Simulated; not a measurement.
# Ga2SbN: optical response, part 4 of 4

The task, for Ga2SbN: relax the cell, tighten the relaxation for response calculations and compute the optical spectrum.

DFT PBEsol, scalar-relativistic, plane waves, PAW. The cell was made up by rule, so the compound may not exist in this form.

## 6. Optical spectrum

Input file input.yaml:

```yaml
crystal:
  lattice:
    - [3.1501176101, 0.0, 0.0]
    - [-1.5750588051, 2.7280818752, 0.0]
    - [0.0, 0.0, 8.6258008007]
  atoms:
    - { symbol: Ga, position: [0.3333333333, 0.6666666667, 0.1474361364] }
    - { symbol: Ga, position: [0.6666666667, 0.3333333333, 0.4549011196] }
    - { symbol: Sb, position: [0.6666666667, 0.3333333333, 0.769531442] }
    - { symbol: "N", position: [0.3333333333, 0.6666666667, 0.378131302] }
basis:
  ecutwfc: 420
kpoints:
  mp_grid: { grid: [12, 12, 6] }
hamiltonian:
  xc: pbesol
scf:
  occupations: { method: fermi_dirac, width: 0.15 }
  n_extra_bands: 16
output:
  eigenvalues: true
  optics: { e_range: [0, 14], sigma: 0.1, nscf_kmesh: { grid: [24, 24, 8] } }
checkpoint:
  read: start.run
  write: ck
  compress: false
  write_wavefunctions: false
  write_every: 100000
```

Run with:

```bash
$ dft run input.yaml --threads 2 --pin off --max-ram 6144MiB --backend cpu --events-out ev --progress --plain --runs-dir out
```

Output:

```text
Warning: checkpoint.read: basis.xc_grid differs: saved 2, current 1 (points along each axis for each point of the dense box; where the key is left out runs that use forces, runs that use the stress, dielectric runs by a finite field, finite-displacement phonons, runs of phonons.displacement_patterns under a GGA or a meta-GGA, phonons by method: dfpt, dielectric runs by the response, runs on support functions, runs on PAW files under a meta-GGA or a hybrid on one, runs at kind: all_electron or under a hybrid on a GGA, runs under a text's formulas of a gradient, and runs on PAW files that evaluate rPW86 or Becke's exchange or LYP's correlation can take a finer level, which can go by the root key accuracy; a number is taken as typed: the saved number, typed, holds this deck to the state's level, where the deck is accepted there); the SCF iterates at this deck's level from the saved density; a trajectory continued from that state goes on on another energy surface; basis.xc_grid: 2, typed and accepted, keeps it on the saved one
Warning: RAYON_NUM_THREADS=2 ignored (pool sized by the plan → 2); use --threads N
scf.n_extra_bands = 16 over 23 filled bands (N_el = 46.0): the run solves 39 bands
Engine: dft, x86_64-unknown-linux-gnu
Pseudopotentials: kind: paw
Pseudopotential: Ga, paw, valence charge 13, recommended cutoff 420 eV (normal), Ga.paw
Pseudopotential: Sb, paw, valence charge 15, recommended cutoff 420 eV (normal), Sb.paw
Pseudopotential: N, paw, valence charge 5, recommended cutoff 420 eV (normal), N.paw
Functional definition: PBEsol
  exchange = pbesol_x
  correlation = pbesol_c
Crystal: 4 atoms, lattice volume = 74.128 Å³
Basis set: ecut = 420 eV, 1421 PW (Γ)
Bands: 39, of which v1, the nominal top of the filled ones, is band 23 counted from 1 (22 counted from 0)
Symmetry: 6 space group operations
Space group: P3m1 (ITA 156), of the structure as read, at distance tolerance 4.2e-5 Å
k-points: 100 of 864 (time reversal used)
Non-local potential: Ga, projectors of the file, l = 0: 2, l = 1: 2, l = 2: 3, l = 3: 1
Non-local potential: Sb, projectors of the file, l = 0: 2, l = 1: 2, l = 2: 2, l = 3: 2
Non-local potential: N, projectors of the file, l = 0: 2, l = 1: 2, l = 2: 1
PAW form: soft (Blöchl's): semilocal exchange-correlation on the pseudo side does not see the compensation charge
PAW frozen core: Ga, regenerated for the run's functional, and the local potential with it (the file was generated under x = pbe(κ = 0.804, μ = 0.2195149727645171), c = pbe(β = 0.06672455060314922))
PAW frozen core: Sb, regenerated for the run's functional, and the local potential with it (the file was generated under x = pbe(κ = 0.804, μ = 0.2195149727645171), c = pbe(β = 0.06672455060314922))
PAW frozen core: N, regenerated for the run's functional, and the local potential with it (the file was generated under x = pbe(κ = 0.804, μ = 0.2195149727645171), c = pbe(β = 0.06672455060314922))
PAW one-centre angular grid: Ga, 590 points (default); XC on 64 Gauss nodes
PAW one-centre angular grid: Sb, 590 points (default); XC on 64 Gauss nodes
PAW one-centre angular grid: N, 110 points (default); XC on 64 Gauss nodes
Initial density: read from a saved state, or passed on in memory by an earlier SCF of this step, an earlier step, the calling program or the single point that the run made first
Initial wavefunctions: pseudopotential atomic-orbital guess
Functional: x = pbesol(κ = 0.804, μ = 0.12345679012345678), c = pbesol(β = 0.046)
iter 1 solved again at ethr=2.37e-7 eV; its pass at ethr=3.10e-3 eV (dr2=1.09e-4 eV) is discarded
SCF iter   1: F=—  HF=-14273.277175 eV  |F-HF|=—  |Δ(HF+E_count)|=         —  Δρ=1.26e-6  dr2=7.65e-10  ethr=2.37e-7  ⟨swp⟩=4.1  Hψ=28132  notcnv=0  defer=1
eigensolver tolerance schedule: the retry pair's looser diagonalisation over-reported the residual by 142633.22 of it (diagonalisation noise at an unbounded share of the residual, at the tolerance the schedule requests for it); recorded, not acted on — ethr = c·dr2/N_el stays at c = 1.0e-1
preconditioner: auto → Kerker (q_TF=auto, 2.520 Å⁻¹)  [metal: Δε(μ)=0.004 eV  Ē_g=23.549 eV  σ=0.150 eV  W_gap=0.01  n_scr=24 (ndim 8)  ℏωp=29.3 eV  f_vac=0.000  D(μ)=1.16/eV (n_scr^D=4)]
SCF iter   2: F=—  HF=-14273.277174 eV  |F-HF|=—  |Δ(HF+E_count)|=   9.82e-8  Δρ=5.07e-7  dr2=1.10e-10  ethr=1.66e-12  ⟨swp⟩=3.8  Hψ=8901  notcnv=0
SCF iter   3: F=—  HF=-14273.277174 eV  |F-HF|=—  |Δ(HF+E_count)|=  1.82e-11  Δρ=3.56e-7  dr2=5.75e-11  ethr=1.00e-12  ⟨swp⟩=1.0  Hψ=3885  notcnv=0
SCF iter   4: F=—  HF=-14273.277174 eV  |F-HF|=—  |Δ(HF+E_count)|=  1.82e-12  Δρ=2.50e-7  dr2=2.98e-11  ethr=1.00e-12  ⟨swp⟩=1.0  Hψ=3885  notcnv=0
iter 5 did not close the SCF: its close was put off for the readings that it lacked (scf_convergence_deferred on its scf_iter line)
SCF iter   5: F=-14273.277174 eV  HF=-14273.277174 eV  |F-HF|=3.64e-12  |Δ(HF+E_count)|=  5.46e-12  Δρ=1.27e-7  dr2=8.35e-12  ethr=1.00e-12  ⟨swp⟩=1.0  Hψ=3885  notcnv=0
iter 6 did not close the SCF: its close was put off for the readings that it lacked (scf_convergence_deferred on its scf_iter line)
SCF iter   6: F=-14273.277174 eV  HF=-14273.277174 eV  |F-HF|=5.46e-12  |Δ(HF+E_count)|=  9.09e-12  Δρ=7.20e-8  dr2=2.59e-12  ethr=1.00e-12  ⟨swp⟩=1.0  Hψ=3885  notcnv=0
iter 7 did not close the SCF: its close was put off for the readings that it lacked (scf_convergence_deferred on its scf_iter line)
SCF iter   7: F=-14273.277174 eV  HF=-14273.277174 eV  |F-HF|=1.82e-12  |Δ(HF+E_count)|=  3.64e-12  Δρ=5.35e-8  dr2=1.40e-12  ethr=1.00e-12  ⟨swp⟩=1.0  Hψ=3885  notcnv=0
iter 8 did not close the SCF: its close was put off for the readings that it lacked (scf_convergence_deferred on its scf_iter line)
SCF iter   8: F=-14273.277174 eV  HF=-14273.277174 eV  |F-HF|=3.64e-12  |Δ(HF+E_count)|=  1.82e-12  Δρ=3.92e-8  dr2=7.47e-13  ethr=1.00e-12  ⟨swp⟩=1.0  Hψ=3885  notcnv=0
SCF iter   9: F=-14273.277174 eV  HF=-14273.277174 eV  |F-HF|=1.82e-12  |Δ(HF+E_count)|=    0.00e0  Δρ=1.92e-8  dr2=1.84e-13  ethr=1.00e-12  ⟨swp⟩=3.3  Hψ=11338  notcnv=0
SCF 1 converged in 9 iterations: F = -14273.277174 eV  dr2 = 1.84e-13
NSCF: frozen V_eff on 449 k-points
Optics k sum: 0 of 449 k-points
[...]
SCF converged after 9 iterations
Free energy (F): -14273.277174 eV
Harris-Foulkes:  -14273.277174 eV  (|F-HF|=1.82e-12)
Internal energy: -14273.192984 eV  (E = F + TS)
E sigma→0 (E₀):  -14273.235079 eV
Entropy (-TS):   -0.084191 eV (-21.048 meV/atom)
Fermi energy:    9.402720 eV
--- Per-component energies (eV) ---
  E_band       = -237.167618
  E_kinetic    = 568.172455
  E_local      = -5833.612644  (includes V_loc(G=0)·N_el)
  E_nonlocal   = 1262.548756
  E_hartree    = 2694.546162
  E_xc         = -333.581424
  E_vxc        = -288.136050  (∫ρ·V_xc dr)
  E_paw        = -8520.859733  (= ΣΔE_a)
  E_vpaw       = -1335.232372  (= ΣTr[D̂ρ^β])
  E_aug_tail   = -0.000098  (compensation charges beyond the density's cutoff)
  E_ewald      = -4112.492369
  E_core_change = 2.085911  (= ΣΔE_core)
  E_smearing   = -0.084191  (= −TS)
  E_closure    = 0.000000  (closes the sum)
  Σ components = -14273.277174   (vs F -14273.277174, Δ=0.00e0)
--- Band table (eV; the first three rows and the last of 100) ---
  k-point 0: bands = ["-19.5784", "-19.5784", "-19.4590", "-19.3886", "-19.3886", "-7.1704", "-5.1852", "-5.1563", "-5.1563", "-5.1374", "-5.1374", "-4.9718", "-4.9718", "-4.8893", "-4.8893", "-4.7365", "-2.5893", "1.0225", "4.9841", "5.9995", "7.8683", "7.8683", "11.8640", "13.3667", "15.8467", "15.8467", "16.4842", "18.8682", "18.8682", "19.5662", "19.5662", "20.7573", "21.0104", "21.5432", "21.5432", "21.8694", "23.4547", "23.7437", "23.7437"]
  k-point 1: bands = ["-19.5784", "-19.5784", "-19.4590", "-19.3887", "-19.3887", "-7.1700", "-5.1840", "-5.1563", "-5.1563", "-5.1374", "-5.1374", "-4.9718", "-4.9718", "-4.8893", "-4.8893", "-4.7378", "-2.6022", "1.1242", "4.4092", "6.6704", "7.8682", "7.8682", "11.4078", "13.6843", "15.8448", "15.8448", "16.3198", "18.8878", "18.8878", "19.5347", "19.5347", "20.8151", "21.0302", "21.5697", "21.5697", "22.1523", "23.2820", "23.8371", "23.8371"]
  k-point 2: bands = ["-19.5784", "-19.5784", "-19.4590", "-19.3887", "-19.3887", "-7.1692", "-5.1816", "-5.1563", "-5.1563", "-5.1374", "-5.1374", "-4.9718", "-4.9718", "-4.8894", "-4.8894", "-4.7404", "-2.6274", "1.3680", "3.7025", "7.6596", "7.8682", "7.8682", "10.5553", "14.1668", "15.8410", "15.8410", "15.9773", "18.9331", "18.9331", "19.4663", "19.4663", "20.8793", "21.0681", "21.6261", "21.6261", "22.7971", "23.1803", "24.0392", "24.0392"]
  k-point 99: bands = ["-19.5100", "-19.5099", "-19.4325", "-19.4325", "-19.3667", "-6.6172", "-5.1289", "-5.0947", "-5.0843", "-5.0565", "-5.0432", "-4.9850", "-4.9547", "-4.9267", "-4.8841", "-3.0069", "1.8208", "2.9274", "3.9526", "4.6984", "6.2232", "6.3605", "8.7223", "8.9758", "9.7453", "9.9855", "13.4033", "15.2588", "15.4686", "16.8003", "17.5174", "18.1971", "20.4334", "20.5493", "22.1735", "22.4297", "24.7162", "26.0308", "26.2491"]
```

Wall time 8.4 min (2 threads of Intel Xeon Platinum 8259CL at 2.50GHz (Skylake/Cascade Lake), shared host); peak memory 3.8 GiB.

This is the independent-particle response: no local fields and no excitons. The Drude term is undamped. The solved bands cover transitions up to 12.0 eV in what follows. From optics.tsv, light polarised along z:

```
E (eV)     ε₁     ε₂
   0.4  -3.57  12.95
   0.8  14.58  21.12
   1.2   4.62  19.48
   1.6   6.99  11.65
   2.0   9.94  12.85
   2.4   9.32  14.49
   2.8   7.28  13.24
   3.2   3.46  17.08
   3.6   2.23  12.29
   4.0   0.26  16.70
   4.4  -3.58  12.55
   4.8  -4.18   9.47
   5.2  -3.50   6.87
   5.6  -3.84   6.84
   6.0  -3.66   4.81
   6.4  -1.73   4.23
   6.8  -2.34   4.62
   7.2  -1.66   4.45
   7.6  -1.57   4.92
   8.0  -3.25   4.53
   8.4  -2.70   2.67
   8.8  -2.29   2.39
   9.2  -1.87   2.13
   9.6  -1.63   2.27
  10.0  -1.98   1.83
  10.4  -1.64   1.59
  10.8  -1.63   1.41
  11.2  -1.27   1.08
  11.6  -1.36   1.00
  12.0  -0.99   0.76
```

## 7. Summary of results

This closing draws on all 4 parts. Changes of volume or cell count from the first structure of part 1.

| quantity | value |
| --- | --- |
| relaxed cell | a = 3.150 Å, b = 3.150 Å, c = 8.626 Å, α = 90.00°, β = 90.00°, γ = 120.00° |
| space group (0.01 Å) | P3m1 (No. 156) |
| volume | 18.53 Å³/atom |
| formation energy (elements from runs with the same settings, not shown) | -0.07 eV/atom |
| highest peak of ε₂ (z) above 0.3 eV | 24.6 at 1.0 eV |
| reflectivity at 2.2 eV (z) | 0.42 |

The relaxed volume is 16.7 % larger than at the start. The shape changed too: the edges of the input's cell moved by -11.5, -11.5, +49.1 %. Spin-orbit coupling is left out for Sb. For a metal these values are sensitive to the k mesh.
